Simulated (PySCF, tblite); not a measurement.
**C6H8BrNSi2: geometry, infrared bands and NMR shifts**

Wanted: the infrared bands and NMR shifts of C6H8BrNSi2 (`Br[SiH2]C#C[SiH2]n1cccc1`), by calculation.

The runs use tblite 0.8.0 and PySCF 2.14.0, with density-fitted response routines of our own; the level of theory stands in each step. All values are computed, except where a source is named. Atoms are numbered from 0 throughout.

## 1. The starting structure

18 atoms, charge 0, multiplicity 1; geometry from: force field or distance geometry start.

Bonds of the start (Å): Br0–Si1 2.25, Si1–C2 1.81, C2–C3 1.24, C3–Si4 1.82, Si4–N5 1.78, N5–C6 1.34, C6–C7 1.37, C7–C8 1.39, C8–C9 1.36, C9–N5 1.36, Si1–H10 1.49, Si1–H11 1.46, Si4–H12 1.47, Si4–H13 1.48, C6–H14 1.07, C7–H15 1.09, C8–H16 1.08, C9–H17 1.09.

## 2. Geometry optimisation with GFN2-xTB

The job: settings as JSON, then the geometry in Å.

```
{"job": {"kind": "relax", "xc": "GFN2-xTB", "basis": "xTB"}, "charge": 0, "multiplicity": 1}
Br     5.150800     2.262900    -0.687000
Si     4.150200     0.685000     0.571400
C      2.635000     0.057200    -0.187700
C      1.607000    -0.352300    -0.737100
Si     0.112000    -0.996000    -1.543900
N     -1.326700    -0.367700    -0.695400
C     -1.402300     0.338100     0.444300
C     -2.729400     0.585500     0.697800
C     -3.488000     0.012500    -0.320800
C     -2.589600    -0.565200    -1.160400
H      5.115100    -0.424700     0.787900
H      3.844000     1.206600     1.902600
H      0.092900    -0.660600    -2.971400
H      0.033200    -2.468400    -1.454000
H     -0.607000     0.666900     1.074200
H     -3.200100     1.115600     1.525900
H     -4.562200     0.014100    -0.453200
H     -2.843600    -1.103100    -2.069600
```

On the command line:

```
OMP_NUM_THREADS=1 python probes_run.py task.json out
```

The driver reads the jobs from task.json and runs them one after another.

Output:

```text
step      E/eV     max force
  0    -745.05671    3.222
  1    -744.96282    8.543
  2    -745.22186    1.201
  3    -745.25164    0.409
  4    -745.27179    0.354
  5    -745.31174    0.787
  6    -745.32539    0.393
  7    -745.33576    0.216
  8    -745.34085    0.267
  9    -745.34454    0.183
 10    -745.34671    0.096
 11    -745.34838    0.141
 12    -745.35017    0.170
 13    -745.35236    0.129
 14    -745.35420    0.120
 15    -745.35538    0.080
 16    -745.35610    0.059
 17    -745.35662    0.058
 18    -745.35708    0.056
 19    -745.35754    0.058
 20    -745.35810    0.069
 21    -745.35878    0.078
 22    -745.35954    0.088
 23    -745.36033    0.082
 24    -745.36110    0.069
 25    -745.36182    0.074
 26    -745.36245    0.072
 27    -745.36300    0.060
 28    -745.36350    0.072
 29    -745.36394    0.075
 30    -745.36428    0.056
 31    -745.36449    0.038
 32    -745.36467    0.035
 33    -745.36483    0.041
 34    -745.36498    0.042
 35    -745.36510    0.033
 36    -745.36524    0.034
 37    -745.36543    0.051
 38    -745.36568    0.054
 39    -745.36590    0.033
 40    -745.36603    0.030
 41    -745.36612    0.029
 42    -745.36625    0.051
 43    -745.36645    0.065
 44    -745.36672    0.059
 45    -745.36695    0.032
 46    -745.36710    0.025
 47    -745.36722    0.034
 48    -745.36735    0.034
 49    -745.36749    0.026
 50    -745.36764    0.029
 51    -745.36781    0.029
 52    -745.36799    0.036
 53    -745.36814    0.029
 54    -745.36826    0.027
 55    -745.36839    0.030
 56    -745.36857    0.046
 57    -745.36881    0.056
 58    -745.36903    0.042
 59    -745.36916    0.028
 60    -745.36926    0.027
 61    -745.36939    0.032
 62    -745.36961    0.047
 63    -745.36986    0.044
 64    -745.37002    0.032
 65    -745.37009    0.027
 66    -745.37014    0.025
 67    -745.37021    0.027
 68    -745.37030    0.034
 69    -745.37039    0.027
 70    -745.37044    0.016
 71    -745.37046    0.012
 72    -745.37049    0.011
 73    -745.37051    0.016
 74    -745.37055    0.018
 75    -745.37060    0.019
 76    -745.37066    0.020
 77    -745.37072    0.026
 78    -745.37078    0.023
 79    -745.37083    0.016
 80    -745.37087    0.015
 81    -745.37093    0.023
 82    -745.37101    0.037
 83    -745.37115    0.051
 84    -745.37134    0.051
 85    -745.37151    0.031
 86    -745.37160    0.019
 87    -745.37164    0.015
 88    -745.37168    0.018
 89    -745.37173    0.019
 90    -745.37178    0.020
 91    -745.37183    0.024
 92    -745.37187    0.019
 93    -745.37190    0.011
 94    -745.37192    0.010
 95    -745.37194    0.009
```

Step by step: (not every step is listed) (the energy doesn't fall at every step)

| step | energy from step 0 (eV) | largest force (eV/Å) |
| --- | --- | --- |
| 0 | 0.0000 | 3.2220 |
| 1 | 0.0939 | 8.5433 |
| 2 | -0.1652 | 1.2010 |
| 3 | -0.1949 | 0.4085 |
| 4 | -0.2151 | 0.3540 |
| 5 | -0.2550 | 0.7874 |
| 6 | -0.2687 | 0.3926 |
| 7 | -0.2791 | 0.2157 |
| 8 | -0.2841 | 0.2669 |
| 16 | -0.2994 | 0.0587 |
| 24 | -0.3044 | 0.0694 |
| 32 | -0.3080 | 0.0347 |
| 40 | -0.3093 | 0.0303 |
| 48 | -0.3106 | 0.0340 |
| 56 | -0.3119 | 0.0462 |
| 64 | -0.3133 | 0.0323 |
| 72 | -0.3138 | 0.0110 |
| 80 | -0.3142 | 0.0145 |
| 88 | -0.3150 | 0.0176 |
| 90 | -0.3151 | 0.0205 |
| 91 | -0.3151 | 0.0238 |
| 92 | -0.3152 | 0.0189 |
| 93 | -0.3152 | 0.0112 |
| 94 | -0.3152 | 0.0102 |
| 95 | -0.3152 | 0.0094 |

Distances of close pairs at the start and the end, largest changes first:

```
   bond  before (Å)  after (Å)  change (Å)
 Si1–C2       1.807      1.843      +0.036
 Si4–N5       1.785      1.749      -0.036
 C3–Si4       1.817      1.851      +0.034
Si1–H10       1.486      1.455      -0.031
  N5–C6       1.343      1.372      +0.029
  C2–C3       1.235      1.210      -0.025
  C7–C8       1.393      1.416      +0.023
Br0–Si1       2.253      2.230      -0.023
```

The end geometry stands in the next job.

## 3. Infrared spectrum with GFN2-xTB

The job: settings as JSON, then the geometry in Å.

```
{"job": {"kind": "ir", "xc": "GFN2-xTB", "basis": "xTB"}, "charge": 0, "multiplicity": 1}
Br     4.920381     2.138533    -0.693332
Si     4.006664     0.672264     0.716790
C      2.526288    -0.009335    -0.144672
C      1.554050    -0.422083    -0.735543
Si     0.075216    -1.058961    -1.648505
N     -1.300889    -0.421475    -0.777566
C     -1.304514     0.305877     0.385200
C     -2.585566     0.609880     0.725601
C     -3.421658     0.045705    -0.268469
C     -2.606754    -0.573843    -1.163657
H      5.012863    -0.356692     0.931737
H      3.633525     1.434032     1.898960
H      0.052211    -0.533608    -3.014640
H      0.055573    -2.523974    -1.580011
H     -0.380245     0.547768     0.872290
H     -2.906846     1.171277     1.581039
H     -4.492184     0.098770    -0.305272
H     -2.846876    -1.117817    -2.056364
```

Output:

```text
mode    cm-1     km/mol
  1     -10.4      0.19
  2       3.4      4.71
  3      41.8      2.93
  4      44.7      2.89
  5     125.2      1.50
  6     136.7      4.26
  7     166.1      6.33
  8     222.7      3.04
  9     280.8     12.05
 10     289.2      4.84
 11     397.5     17.02
 12     459.7     16.12
 13     481.5     88.55
 14     495.3    113.47
 15     502.7     28.06
 16     555.0      6.75
 17     575.7      0.72
 18     576.4      0.41
 19     593.9     28.43
 20     696.6    934.41
 21     729.6    156.58
 22     760.6    281.69
 23     768.2    152.83
 24     770.3     14.29
 25     779.2     22.26
 26     822.7      2.80
 27     837.9      0.18
 28     839.6      0.03
 29     876.8    348.80
 30     926.4     25.86
 31    1076.3     24.06
 32    1083.4      0.71
 33    1103.8     45.32
 34    1198.3      3.76
 35    1255.2    202.88
 36    1322.5      3.28
 37    1405.6     32.89
 38    1474.8    155.17
 39    1570.0      0.64
 40    2231.4    331.54
 41    2253.4      0.55
 42    2259.9    201.35
 43    2327.9    297.71
 44    2340.3    167.23
 45    3148.2     12.18
 46    3152.3     17.43
 47    3161.7     83.13
 48    3170.6     30.64
```

Which atoms move in the most intense modes:

| cm⁻¹ | km/mol | atoms |
| --- | --- | --- |
| 697 | 934.4 | H11 27 %, H10 25 %, H13 20 %, H12 19 % |
| 761 | 281.7 | H10 44 %, H11 44 % |
| 877 | 348.8 | C3 34 %, C2 34 %, Si1 15 %, Si4 14 % |
| 1255 | 202.9 | N5 43 %, C7 20 %, C8 19 % |
| 2231 | 331.5 | H13 91 % |
| 2260 | 201.3 | H12 92 % |
| 2328 | 297.7 | H10 52 %, H11 43 % |
| 2340 | 167.2 | H11 54 %, H10 44 % |

## 4. Nuclear shieldings: PBE0/pcSseg-1

Settings changed since step 3:

```diff
@@ -1,2 +1,2 @@
-{"job": {"kind": "ir", "xc": "GFN2-xTB", "basis": "xTB"}, "charge": 0, "multiplicity": 1}
+{"job": {"kind": "nmr", "xc": "PBE0", "basis": "pcSseg-1"}, "charge": 0, "multiplicity": 1}
 Br     4.920381     2.138533    -0.693332
```

Method: GIAO PBE0/pcSseg-1 NMR shielding, non-relativistic, gas phase.

Output:

```text
coarse grid: 76136 points
cycle   1  E = -3440.0516002488  dE =  3.304e-01  |g| = 8.437e-01  |ddm| = 4.284e+00
cycle   2  E = -3440.0267092606  dE =  2.489e-02  |g| = 6.800e-01  |ddm| = 1.270e+00
cycle   3  E = -3440.1189463588  dE = -9.224e-02  |g| = 2.414e-01  |ddm| = 8.759e-01
cycle   4  E = -3440.1320277512  dE = -1.308e-02  |g| = 8.872e-02  |ddm| = 2.671e-01
cycle   5  E = -3440.1337656998  dE = -1.738e-03  |g| = 1.949e-02  |ddm| = 8.671e-02
cycle   6  E = -3440.1338199565  dE = -5.426e-05  |g| = 1.000e-02  |ddm| = 1.849e-02
cycle   7  E = -3440.1338433973  dE = -2.344e-05  |g| = 2.745e-03  |ddm| = 8.091e-03
cycle   8  E = -3440.1338450011  dE = -1.604e-06  |g| = 8.424e-04  |ddm| = 2.334e-03
final grid: 158144 points
cycle   9  E = -3440.1338708382  dE =  2.047e-07  |g| = 1.310e-03  |ddm| = 2.261e-03
cycle  10  E = -3440.1338698482  dE =  9.900e-07  |g| = 2.377e-03  |ddm| = 2.575e-03
cycle  11  E = -3440.1338711948  dE = -1.347e-06  |g| = 4.580e-04  |ddm| = 1.781e-03
cycle  12  E = -3440.1338712455  dE = -5.070e-08  |g| = 2.707e-05  |ddm| = 3.072e-04
cycle  13  E = -3440.1338712457  dE = -1.846e-10  |g| = 6.920e-06  |ddm| = 3.207e-05
converged SCF energy = -3440.1338712457

GIAO shielding tensors (ppm)
atom      isotropic    diamagn.    paramagn.     s11        s22        s33       span
  0 Br    2718.161    3123.716    -405.555   2510.265   2762.712   2881.504    371.239
  1 Si     395.912     878.961    -483.049    376.440    377.556    433.739     57.298
  2 C       69.348     265.565    -196.217    -34.243    -20.597    262.885    297.127
  3 C       69.653     264.855    -195.202    -26.630    -15.702    251.290    277.920
  4 Si     406.796     882.374    -475.578    385.613    392.882    441.894     56.281
  5 N      104.770     330.827    -226.057     14.815     94.703    204.793    189.977
  6 C       58.529     253.576    -195.047    -23.324     64.037    134.873    158.197
  7 C       70.426     257.258    -186.832    -13.368     61.170    163.474    176.842
  8 C       66.690     258.430    -191.740    -17.773     58.241    159.602    177.375
  9 C       62.194     248.664    -186.470    -18.366     64.577    140.371    158.737
 10 H       26.243      26.236       0.007     21.682     24.663     32.386     10.704
 11 H       26.192      28.858      -2.666     21.669     24.678     32.230     10.561
 12 H       26.198      29.034      -2.836     21.971     25.460     31.162      9.191
 13 H       26.226      29.057      -2.831     22.074     25.148     31.456      9.382
 14 H       24.642      35.861     -11.219     19.570     25.401     28.953      9.384
 15 H       25.131      32.970      -7.840     22.539     25.547     27.306      4.767
 16 H       24.968      30.662      -5.694     22.506     25.540     26.858      4.352
 17 H       25.047      28.633      -3.586     21.275     25.845     28.021      6.746
```

It took 2.4 min on 1 thread of Arm Neoverse N1, shared host; peak memory 1.1 GiB.

The references, computed at this level on geometries of the same kind, shield at (ppm): 1H TMS 31.72, 13C TMS 186.9, 29Si TMS 349.2, 15N NH3 267.7, 79Br HBr 2622. Their shielding less the atom's gives the shift. The references are single molecules in the gas phase, so shifts against H2O, NH3, PH3, H3PO4 or CFCl3 are not on the usual liquid scales and can be off by tens of ppm. Atoms listed in one row are averaged.

| atoms | environment | σ (ppm) | δ (ppm) | δ scaled to CDCl3 |
| --- | --- | --- | --- | --- |
| C6, C9 | aromatic CH next to a ring nitrogen | 60.4 | 126.6 | 121.6 |
| C7, C8 | aromatic CH | 68.6 | 118.4 | 113.6 |
| C2 | alkyne carbon | 69.3 | 117.6 | 112.8 |
| C3 | alkyne carbon | 69.7 | 117.3 | 112.5 |
| H14, H17 | hydrogen on an aromatic CH next to a ring nitrogen | 24.84 | 6.87 | 6.58 |
| H15, H16 | hydrogen on an aromatic CH | 25.05 | 6.67 | 6.39 |
| H12, H13 | hydrogen on a silicon bonded to C, N | 26.21 | 5.51 | – |
| H10, H11 | hydrogen on a silicon bonded to C, Br | 26.22 | 5.50 | – |
| Br0 | bromine bonded to Si | 2718 | -96 | – |
| Si1 | silicon bonded to C, Br, 2 H | 395.9 | -46.8 | – |
| Si4 | silicon bonded to C, N, 2 H | 406.8 | -57.6 | – |
| N5 | pyrrole-type ring nitrogen | 104.8 | 163.0 | – |

The scaled column applies a straight-line fit of computed shieldings to shifts measured in CDCl3, with any fitted terms for Cl, Br or S neighbours (root-mean-square error 0.16 ppm for H, 1.9 ppm for C).

Charges from the same density, by scheme (e):

| atoms | Mulliken | IAO | Hirshfeld | ESP fit |
| --- | --- | --- | --- | --- |
| Br0 | -0.36 | -0.25 | -0.11 | -0.14 |
| Si1 | 0.75 | 0.76 | 0.36 | 0.13 |
| C2 | -0.29 | -0.31 | -0.14 | 0.03 |
| C3 | -0.29 | -0.30 | -0.12 | -0.34 |
| Si4 | 0.83 | 0.93 | 0.43 | 0.58 |
| N5 | -0.71 | -0.35 | -0.11 | 0.06 |
| C6, C9 | 0.15 | -0.11 | -0.04 | -0.28 |
| C7, C8 | -0.16 | -0.22 | -0.09 | -0.20 |

Mayer bond orders: Br0–Si1 0.94, Si1–C2 0.96, C2–C3 2.48, C3–Si4 0.94, Si4–N5 0.85, N5–C6 1.11, C6–C7 1.55, C7–C8 1.33, C8–C9 1.56, C9–N5 1.11.

Ring of atoms N5, C6, C7, C8, C9: NICS(0) -12.7, NICS(1) -10.9, NICS(1)zz -29.2 ppm (means of both faces).

## 5. Results

```
                                                               quantity                           value
                              strongest single infrared mode (GFN2-xTB)            697 cm⁻¹, 934 km/mol
                                           zero-point energy (GFN2-xTB)                   71.9 kcal/mol
13C shifts against TMS (PBE0/pcSseg-1, means over atoms taken as alike)  126.6, 118.4, 117.6, 117.3 ppm
 1H shifts against TMS (PBE0/pcSseg-1, means over atoms taken as alike)      6.87, 6.67, 5.51, 5.50 ppm
                                79Br shifts against HBr (PBE0/pcSseg-1)                         -96 ppm
                                29Si shifts against TMS (PBE0/pcSseg-1)                -46.8, -57.6 ppm
                                 15N shifts against NH3 (PBE0/pcSseg-1)                       163.0 ppm
```

What this shows: Relaxing lowered the energy by 0.315 eV in 95 steps; the close pair that moved most is Si1–C2, from 1.807 to 1.843 Å. The lowest mode is slightly imaginary (10i cm⁻¹), a soft motion within the noise of the Hessian, so the minimum is not strictly shown. The strongest single mode, at 697 cm⁻¹, is spread over several atoms, H11, H10, H13, H12 among them. Unscaled tight-binding wavenumbers are off by several per cent, some by more. Its intensities can rank the bands wrongly. At PBE0/pcSseg-1: The widest tensor belongs to Br0: span 371 ppm, with a paramagnetic part of -406 ppm. NICS(1)zz of -29 ppm above the planar ring from N5 marks a diatropic (aromatic) ring current. Spin-orbit coupling is left out, which matters for shieldings and couplings at and beside the heavy atoms.
